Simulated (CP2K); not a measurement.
# BSnSi2H9 (SMILES [BH2][SnH2][SiH2][SiH3]), step by step, part 2 of 2

CP2K 2026.2.

## (3) Vibrational wavenumbers at GFN0-xTB (run 2)

molecule.inp reads:

```
&GLOBAL
 PROJECT_NAME molecule
 RUN_TYPE VIBRATIONAL_ANALYSIS
 PRINT_LEVEL LOW
&END GLOBAL

&FORCE_EVAL
 METHOD Quickstep
 &DFT
  # Quickstep
  &QS
   METHOD XTB
   EPS_DEFAULT 1.0E-10
   &XTB
    GFN_TYPE 0
    CHECK_ATOMIC_CHARGES F
   &END XTB
  &END QS
  &POISSON
   PERIODIC NONE
   POISSON_SOLVER ANALYTIC
  &END POISSON
  &SCF
   SCF_GUESS ATOMIC
   EPS_SCF 1.0E-08
   MAX_SCF 150
   ADDED_MOS 2
   &DIAGONALIZATION
    ALGORITHM STANDARD
   &END DIAGONALIZATION
   &MIXING
    METHOD DIRECT_P_MIXING
    ALPHA 0.4
   &END MIXING
  &END SCF
  # extra output
  &PRINT
   &MOMENTS
    PERIODIC F
    REFERENCE COM
    MAX_MOMENT 1
   &END MOMENTS
   &MULLIKEN OFF
   &END MULLIKEN
   &HIRSHFELD OFF
   &END HIRSHFELD
  &END PRINT
 &END DFT
 &SUBSYS
  &CELL
   ABC 16.3 19.9 16.1
   PERIODIC NONE
  &END CELL
  &COORD
   B      7.911337    12.454025     8.171078
   Sn     8.711185    10.378352     8.094511
   Si     8.937850     7.983939     9.072073
   Si     7.178423     6.610798     8.533097
   H      6.839113    12.698935     7.745888
   H      8.521560    13.307031     8.710045
   H     10.383840    10.596629     7.635684
   H      8.381863     9.877490     6.453624
   H     10.216195     7.410082     8.638903
   H      9.091703     8.094399    10.528840
   H      6.492968     6.050956     9.701800
   H      7.580792     5.452006     7.729395
   H      6.125886     7.273992     7.754528
  &END COORD
  &TOPOLOGY
   &CENTER_COORDINATES
   &END CENTER_COORDINATES
  &END TOPOLOGY
 &END SUBSYS
&END FORCE_EVAL

&VIBRATIONAL_ANALYSIS
 DX 0.005
 INTENSITIES T
 NPROC_REP 1
 &PRINT
  &PROGRAM_RUN_INFO ON
  &END PROGRAM_RUN_INFO
 &END PRINT
&END VIBRATIONAL_ANALYSIS
```

The run is started by

```bash
OMP_NUM_THREADS=1 cp2k.psmp -i molecule.inp > molecule.out 2>&1
```

Output, shortened:

```text
CP2K| version string:                                       CP2K version 2026.2
[...]
 GLOBAL| Method name                                                        CP2K
[...]
 GLOBAL| Run type                                           VIBRATIONAL_ANALYSIS
[...]
                             - Atoms:                                         13
[...]
                             - Spherical basis functions:                     49
[...]
  Dipole moment [Debye]
    X=   -0.05161760 Y=   -0.00138209 Z=    0.00876350     Total=     0.05237448
 VIB| REPLICA Nr.    1- Energy and Forces for particle:    7  coordinate: Y - DY
[...]
 VIB|Frequency (cm^-1)  1.9305969485E+01    5.1209369220E+01    5.6759640350E+01
 VIB|IR int (KM/Mole)   1.1988030035E+01    5.0790760905E+00    5.3693106631E+00
[...]
 VIB|Frequency (cm^-1)  1.9465974873E+03    1.9551851782E+03    1.9576721320E+03
 VIB|IR int (KM/Mole)   9.6588333760E+02    8.5378743211E+02    2.8228733365E+02
[...]
 VIB|Frequency (cm^-1)  2.0129979622E+03    2.4327700451E+03    2.4393423189E+03
 VIB|IR int (KM/Mole)   1.6102991396E+02    6.4437619282E+02    9.4686221854E+02
[...]
```

Wall time 1.2 s (1 thread of Arm Neoverse V1, shared host).

## (4) What came out

This closing draws on all 2 parts.

| quantity | value |
| --- | --- |
| run 1, GFN0-xTB: total energy at the end | -12.40080 Eh |
| run 1, GFN0-xTB: dipole moment (from atomic charges alone) | 3.38 D |
| run 1, GFN0-xTB: dispersion energy | -11.25 kJ/mol |
| run 2, GFN0-xTB: lowest harmonic wavenumber | 19 cm⁻¹ |
| run 2, GFN0-xTB: highest harmonic wavenumber | 2439 cm⁻¹ |
| run 2, GFN0-xTB: zero-point energy | 174.6 kJ/mol |

What this shows: The dipole (run 1, GFN0-xTB) comes from point charges on the atoms alone, without atomic dipoles, so it is partial. The optimisation (run 1, GFN0-xTB) took 96 steps and changed the energy by -0.947 eV. All 33 modes (run 2, GFN0-xTB) are real, though the softest (19 cm⁻¹) is within numerical noise.
